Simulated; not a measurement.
**ZrTi15C16: gaps at several levels of theory**

Aim: the gap, band edges and levels at named points of ZrTi15C16.

Computed with an electronic-structure code (DFT PBEsol, scalar-relativistic, plane waves, PAW, unless a step's input says otherwise).

That is the level of the relaxation; later steps name their own.

### Step 1. The starting structure

Symmetry: Im-3m, No. 229, cubic system. Conventional cell: a = 8.689 Å, b = 8.689 Å, c = 8.689 Å, α = 90.00°, β = 90.00°, γ = 90.00°. Around Zr (site symmetry m-3m) lie 6 C at 2.17 Å. Ti (site symmetry mm2) is surrounded by 6 C at 2.17 Å. Ti (site symmetry 4/mmm) has 6 C at 2.17 Å as nearest neighbours. Around C (site symmetry -3m) lie 6 Ti at 2.17 Å. Around C (site symmetry 4mm) lie 5 Ti at 2.17 Å and 1 Zr at 2.17 Å. C (site symmetry -4m2) has 6 Ti at 2.17 Å as nearest neighbours.

Structure file:

```
CELL_PARAMETERS angstrom
-4.34431 4.34431 -4.34431
4.34431 4.34431 4.34431
4.34431 -4.34431 -4.34431
ATOMIC_POSITIONS crystal
Zr 0.25000 0.00000 0.75000
Ti 0.00000 0.25000 0.75000
Ti 0.50000 0.00000 0.50000
Ti 0.75000 0.50000 0.75000
Ti 0.25000 0.25000 0.50000
Ti 0.50000 0.75000 0.75000
Ti 0.00000 0.50000 0.50000
Ti 0.75000 0.00000 0.25000
Ti 0.50000 0.25000 0.25000
Ti 0.75000 0.75000 0.50000
Ti 0.00000 0.00000 0.00000
Ti 0.25000 0.50000 0.25000
Ti 0.00000 0.75000 0.25000
Ti 0.75000 0.25000 0.00000
Ti 0.50000 0.50000 0.00000
Ti 0.25000 0.75000 0.00000
C 0.25000 0.50000 0.75000
C 0.00000 0.75000 0.75000
C 0.50000 0.50000 0.50000
C 0.75000 0.00000 0.75000
C 0.25000 0.75000 0.50000
C 0.50000 0.25000 0.75000
C 0.00000 0.00000 0.50000
C 0.75000 0.50000 0.25000
C 0.50000 0.75000 0.25000
C 0.75000 0.25000 0.50000
C 0.00000 0.50000 0.00000
C 0.25000 0.00000 0.25000
C 0.00000 0.25000 0.25000
C 0.75000 0.75000 0.00000
C 0.50000 0.00000 0.00000
C 0.25000 0.25000 0.00000
```

### Step 2. Probe: one point at the start

File input.yaml:

```yaml
crystal:
  lattice:
    - [-4.3443125, 4.3443125, -4.3443125]
    - [4.3443125, 4.3443125, 4.3443125]
    - [4.3443125, -4.3443125, -4.3443125]
  atoms:
    - { symbol: Zr, position: [0.25, 0.0, 0.75] }
    - { symbol: Ti, position: [0.0, 0.25, 0.75] }
    - { symbol: Ti, position: [0.5, 0.0, 0.5] }
    - { symbol: Ti, position: [0.75, 0.5, 0.75] }
    - { symbol: Ti, position: [0.25, 0.25, 0.5] }
    - { symbol: Ti, position: [0.5, 0.75, 0.75] }
    - { symbol: Ti, position: [0.0, 0.5, 0.5] }
    - { symbol: Ti, position: [0.75, 0.0, 0.25] }
    - { symbol: Ti, position: [0.5, 0.25, 0.25] }
    - { symbol: Ti, position: [0.75, 0.75, 0.5] }
    - { symbol: Ti, position: [0.0, 0.0, 0.0] }
    - { symbol: Ti, position: [0.25, 0.5, 0.25] }
    - { symbol: Ti, position: [0.0, 0.75, 0.25] }
    - { symbol: Ti, position: [0.75, 0.25, 0.0] }
    - { symbol: Ti, position: [0.5, 0.5, 0.0] }
    - { symbol: Ti, position: [0.25, 0.75, 0.0] }
    - { symbol: C, position: [0.25, 0.5, 0.75] }
    - { symbol: C, position: [0.0, 0.75, 0.75] }
    - { symbol: C, position: [0.5, 0.5, 0.5] }
    - { symbol: C, position: [0.75, 0.0, 0.75] }
    - { symbol: C, position: [0.25, 0.75, 0.5] }
    - { symbol: C, position: [0.5, 0.25, 0.75] }
    - { symbol: C, position: [0.0, 0.0, 0.5] }
    - { symbol: C, position: [0.75, 0.5, 0.25] }
    - { symbol: C, position: [0.5, 0.75, 0.25] }
    - { symbol: C, position: [0.75, 0.25, 0.5] }
    - { symbol: C, position: [0.0, 0.5, 0.0] }
    - { symbol: C, position: [0.25, 0.0, 0.25] }
    - { symbol: C, position: [0.0, 0.25, 0.25] }
    - { symbol: C, position: [0.75, 0.75, 0.0] }
    - { symbol: C, position: [0.5, 0.0, 0.0] }
    - { symbol: C, position: [0.25, 0.25, 0.0] }
basis:
  ecutwfc: 420
kpoints:
  mp_grid: { grid: [4, 4, 4] }
hamiltonian:
  xc: pbesol
scf:
  occupations: { method: gaussian, width: 0.1 }
output:
  forces: true
  stress: true
  eigenvalues: true
```

Command:

```console
$ dft run input.yaml --threads 4 --pin off --max-ram 10240MiB --backend cpu --events-out ev --progress --plain --runs-dir out
```

The program printed:

```text
[... 36 lines left out ...]
SCF 1 converged in 6 iterations: F = -45212.476284 eV  dr2 = 5.22e-8
SCF converged after 6 iterations
Free energy (F): -45212.476284 eV
Harris-Foulkes:  -45212.476284 eV  (|F-HF|=4.15e-8)
Internal energy: -45212.447848 eV  (E = F + TS)
E sigma→0 (E₀):  -45212.462066 eV
Entropy (-TS):   -0.028436 eV (-0.889 meV/atom)
Fermi energy:    14.742735 eV
--- Per-component energies (eV) ---
  E_band       = -1681.465585
  E_kinetic    = 5855.049411
  E_local      = -12185.493909  (includes V_loc(G=0)·N_el)
  E_nonlocal   = 605.764657
  E_hartree    = 4879.282929
  E_xc         = -2406.065357
  E_vxc        = -3004.983482  (∫ρ·V_xc dr)
  E_paw        = -19737.424322  (= ΣΔE_a)
  E_vpaw       = -2710.351187  (= ΣTr[D̂ρ^β])
  E_aug_tail   = 0.002277  (compensation charges beyond the density's cutoff)
  E_ewald      = -22226.157628
  E_core_change = 2.594093  (= ΣΔE_core)
  E_smearing   = -0.028436  (= −TS)
  E_closure    = -0.000000  (closes the sum)
  Σ components = -45212.476284   (vs F -45212.476284, Δ=0.00e0)
--- Forces (eV/Å), atoms counted from 1 ---
  atom   1  Zr     0.00000000     0.00000000    -0.00000000
  atom   2  Ti     0.24343154     0.00000000     0.24343154
  atom   3  Ti    -0.24343154     0.24343154     0.00000000
  atom   4  Ti    -0.00000000    -0.00000000     0.00000000
  atom   5  Ti     0.00000000     0.24343154     0.24343154
  atom   6  Ti    -0.24343154    -0.00000000    -0.24343154
  atom   7  Ti    -0.24343154    -0.24343154    -0.00000000
  atom   8  Ti     0.00000000     0.00000000     0.00000000
  atom   9  Ti     0.24343154     0.00000000    -0.24343154
  atom  10  Ti    -0.00000000    -0.24343154     0.24343154
  atom  11  Ti     0.24343154    -0.24343154     0.00000000
  atom  12  Ti    -0.00000000    -0.00000000     0.00000000
  atom  13  Ti    -0.24343154    -0.00000000     0.24343154
  atom  14  Ti     0.00000000     0.24343154    -0.24343154
  atom  15  Ti     0.24343154     0.24343154     0.00000000
  atom  16  Ti    -0.00000000    -0.24343154    -0.24343154
  atom  17  C     -0.00000000     0.00000000     0.00000000
  atom  18  C      0.00000000    -1.34658928    -0.00000000
  atom  19  C     -0.00000000    -0.00000000    -0.00000000
  atom  20  C      0.00000000     0.00000000    -0.00000000
  atom  21  C     -1.34658928    -0.00000000    -0.00000000
  atom  22  C     -0.00000000     1.34658928     0.00000000
  atom  23  C      0.00000000     0.00000000     1.34658928
  atom  24  C      0.00000000    -0.00000000    -0.00000000
  atom  25  C     -0.00000000     0.00000000    -0.00000000
  atom  26  C     -0.00000000    -0.00000000    -0.00000000
  atom  27  C      0.00000000    -0.00000000    -0.00000000
  atom  28  C      0.00000000     0.00000000     0.00000000
  atom  29  C     -0.00000000     0.00000000     0.00000000
  atom  30  C     -0.00000000    -0.00000000    -0.00000000
  atom  31  C     -0.00000000    -0.00000000    -1.34658928
  atom  32  C      1.34658928     0.00000000    -0.00000000
  max |Σ_I F_I| component: 8.88e-16 eV/Å
--- Stress (GPa, compression-positive) ---
       -3.795432       0.000000      -0.000000
        0.000000      -3.795432       0.000000
       -0.000000       0.000000      -3.795432
  P = ⅓ Tr σ = -3.7954 GPa (-37.954 kbar)
--- Band table (eV; the first three rows and the last of 8) ---
  k-point 0: bands = ["-41.5671", "-41.5031", "-41.5031", "-41.5031", "-41.5031", "-41.5031", "-41.5031", "-41.5030", "-41.5030", "-41.5030", "-41.4837", "-41.4837", "-41.4789", "-41.4789", "-41.4680", "-32.3835", "-18.1383", "-18.1383", "-18.1383", "-18.0735", "-18.0735", "-18.0735", "-18.0666", "-18.0666", "-18.0655", "-18.0586", "-18.0586", "-18.0586", "-18.0036", "-18.0036", "-18.0036", "-17.9173", "-17.9166", "-17.9166", "-17.9102", "-17.9102", "-17.9102", "-17.9098", "-17.9098", "-17.9098", "-17.8854", "-17.8854", "-17.8854", "-17.8844", "-17.8844", "-17.8844", "-17.8084", "-17.8084", "-17.8084", "-17.7722", "-17.7722", "-17.7722", "-17.7652", "-17.7649", "-17.7649", "-17.7574", "-17.7574", "-17.7574", "-17.7200", "-17.7200", "-17.7200", "-10.8243", "-10.8243", "-10.8243", "2.4092", "4.5431", "4.5431", "4.6956", "5.0422", "5.0422", "5.0824", "5.0824", "5.0824", "5.1151", "5.1151", "5.1151", "5.1793", "5.3267", "5.3267", "5.3267", "10.2074", "10.2074", "10.2404", "10.2404", "10.2404", "10.3100", "10.3100", "10.3100", "10.3388", "10.3388", "10.3388", "10.5677", "11.3785", "11.3785", "11.3785", "11.8689", "11.8689", "11.8689", "11.9612", "11.9957", "11.9957", "12.0084", "12.0084", "12.0084", "12.0110", "12.0110", "12.1526", "12.1526", "12.1526", "12.1689", "12.1689", "12.1689", "12.1788", "12.1788", "12.1788", "12.2077", "12.2909", "12.2909", "12.2909", "13.0377", "13.0377", "13.0377", "14.6391", "14.6391", "14.6391", "14.8156", "14.8156", "14.8156", "15.4104", "15.4104", "15.4104", "16.3699", "16.3699", "16.3699", "16.5020", "16.5020", "16.8297", "16.8297", "16.8297", "16.8492", "16.8492", "16.8591", "16.8662", "16.8662", "16.8662", "17.0516", "17.0516", "17.0516"]
  k-point 1: bands = ["-41.5606", "-41.5210", "-41.5117", "-41.5116", "-41.5063", "-41.5043", "-41.4995", "-41.4945", "-41.4944", "-41.4932", "-41.4825", "-41.4804", "-41.4804", "-41.4784", "-41.4690", "-32.3835", "-18.1227", "-18.1223", "-18.1155", "-18.1097", "-18.1018", "-18.1012", "-18.0798", "-18.0731", "-18.0707", "-18.0657", "-18.0652", "-18.0348", "-18.0313", "-18.0104", "-17.9808", "-17.9724", "-17.9154", "-17.9149", "-17.9101", "-17.9063", "-17.8985", "-17.8942", "-17.8882", "-17.8878", "-17.8755", "-17.8632", "-17.8556", "-17.8505", "-17.8444", "-17.8404", "-17.8101", "-17.8091", "-17.8064", "-17.7955", "-17.7897", "-17.7891", "-17.7855", "-17.7745", "-17.7705", "-17.7689", "-17.7577", "-17.7558", "-17.7431", "-17.7317", "-17.7197", "-10.8246", "-10.8244", "-10.8244", "2.6491", "4.2457", "4.6269", "4.6332", "4.7776", "4.7992", "4.8288", "4.8510", "4.8722", "5.0401", "5.1679", "5.3895", "5.4337", "5.4342", "5.5511", "5.5926", "9.8944", "10.0039", "10.0229", "10.0384", "10.2506", "10.4218", "10.4442", "10.4462", "10.5071", "10.5202", "10.6059", "11.2193", "11.2217", "11.3228", "11.3615", "11.6283", "11.7261", "11.7938", "11.7968", "11.9098", "12.0304", "12.0565", "12.1692", "12.1709", "12.1860", "12.1897", "12.1904", "12.1934", "12.2422", "12.2511", "12.3044", "12.3738", "12.3956", "12.4033", "12.4131", "12.4555", "12.5046", "12.5427", "12.5481", "12.6839", "12.7820", "12.8878", "13.9926", "14.0986", "14.1666", "14.4947", "14.6805", "14.6971", "15.0172", "15.1446", "15.1757", "15.5230", "16.1262", "16.3269", "16.5089", "16.5444", "16.5570", "16.6006", "16.6236", "16.6646", "16.9685", "17.1458", "17.1889", "17.1927", "17.2109", "17.3448", "17.4502", "17.5169"]
  k-point 2: bands = ["-41.5454", "-41.5406", "-41.5152", "-41.5151", "-41.5088", "-41.5053", "-41.4910", "-41.4910", "-41.4909", "-41.4909", "-41.4859", "-41.4853", "-41.4778", "-41.4739", "-41.4706", "-32.3835", "-18.1382", "-18.1309", "-18.1292", "-18.1044", "-18.0894", "-18.0809", "-18.0802", "-18.0795", "-18.0761", "-18.0746", "-18.0740", "-18.0698", "-18.0164", "-18.0129", "-17.9904", "-17.9631", "-17.8974", "-17.8971", "-17.8967", "-17.8960", "-17.8932", "-17.8832", "-17.8745", "-17.8687", "-17.8625", "-17.8496", "-17.8476", "-17.8458", "-17.8393", "-17.8373", "-17.8136", "-17.8075", "-17.8050", "-17.8013", "-17.7991", "-17.7968", "-17.7860", "-17.7858", "-17.7779", "-17.7749", "-17.7716", "-17.7665", "-17.7656", "-17.7399", "-17.7194", "-10.8248", "-10.8245", "-10.8244", "3.3041", "3.3279", "4.6197", "4.6482", "4.7212", "4.7535", "4.7554", "4.8502", "4.9093", "5.0485", "5.1230", "5.2540", "5.4731", "5.5772", "5.6844", "5.6973", "9.7183", "9.8689", "9.8911", "9.9499", "10.4600", "10.5141", "10.5438", "10.5901", "10.7599", "10.7632", "10.8699", "10.9010", "11.2165", "11.2993", "11.3398", "11.5293", "11.6449", "11.6580", "11.7360", "11.9493", "12.0323", "12.1732", "12.2054", "12.2232", "12.2240", "12.2261", "12.2288", "12.3051", "12.3436", "12.3804", "12.4183", "12.5979", "12.6715", "12.7158", "12.7727", "12.7979", "12.8556", "12.8577", "12.9886", "12.9962", "13.0815", "13.0995", "13.1210", "13.2567", "13.3517", "13.3587", "13.5971", "13.6691", "15.7432", "15.7966", "15.8251", "15.8594", "15.8663", "15.8767", "16.1297", "16.2124", "16.2698", "16.3029", "16.3288", "16.4435", "16.6738", "16.7927", "17.2956", "17.3174", "17.3466", "17.4444", "17.4500", "17.4554"]
  k-point 7: bands = ["-41.5273", "-41.5273", "-41.5273", "-41.5194", "-41.5194", "-41.5091", "-41.5029", "-41.5029", "-41.5029", "-41.4788", "-41.4788", "-41.4788", "-41.4778", "-41.4673", "-41.4673", "-32.3834", "-18.2185", "-18.1842", "-18.1842", "-18.1842", "-18.0227", "-18.0227", "-18.0227", "-18.0218", "-18.0218", "-18.0218", "-18.0109", "-18.0109", "-18.0109", "-17.9724", "-17.9724", "-17.9724", "-17.9442", "-17.9442", "-17.9437", "-17.9265", "-17.9265", "-17.9265", "-17.8921", "-17.8921", "-17.8914", "-17.8460", "-17.8460", "-17.8460", "-17.8041", "-17.8041", "-17.8041", "-17.8040", "-17.8040", "-17.8040", "-17.7929", "-17.7929", "-17.7929", "-17.7715", "-17.7715", "-17.7643", "-17.7643", "-17.7643", "-17.7638", "-17.7638", "-17.7638", "-10.8247", "-10.8247", "-10.8247", "3.8335", "3.8335", "3.9275", "3.9275", "3.9275", "3.9487", "5.0996", "5.0996", "5.3046", "5.3270", "5.3270", "5.3270", "5.8646", "6.0083", "6.0083", "6.0083", "8.8051", "8.8051", "8.8051", "8.9979", "11.1637", "11.1637", "11.3094", "11.3094", "11.3094", "11.3642", "11.4444", "11.4444", "11.4444", "11.5752", "11.5752", "11.5752", "11.5806", "11.5806", "11.5806", "11.7183", "11.7183", "11.8308", "11.8308", "11.8308", "11.8408", "11.8408", "11.8408", "11.8881", "11.8881", "11.8881", "11.9988", "11.9988", "11.9988", "12.0059", "12.0059", "12.1326", "14.0518", "14.0652", "14.0652", "14.0652", "14.1018", "14.1018", "14.2881", "14.2881", "14.2881", "14.2953", "14.2953", "14.2953", "14.3159", "14.3159", "14.3159", "14.4084", "14.4084", "14.4084", "16.9252", "16.9252", "16.9252", "16.9427", "17.1387", "17.1387", "17.4602", "17.4602", "17.4602", "17.4955", "17.4955", "17.4955", "17.5464", "17.5464"]
```

Run time: 25 s. Hardware: 4 threads of Intel Xeon at 2.50GHz (Skylake/Cascade Lake), shared host; peak memory 1.6 GiB.

The probe gives pressure -3.8 GPa, largest force 1.35 eV/Å, gap on this mesh none (metal). With stress or forces this large, a rough relaxation on a coarse mesh goes ahead of the careful one.

(Part 1 of 4 ends here.)
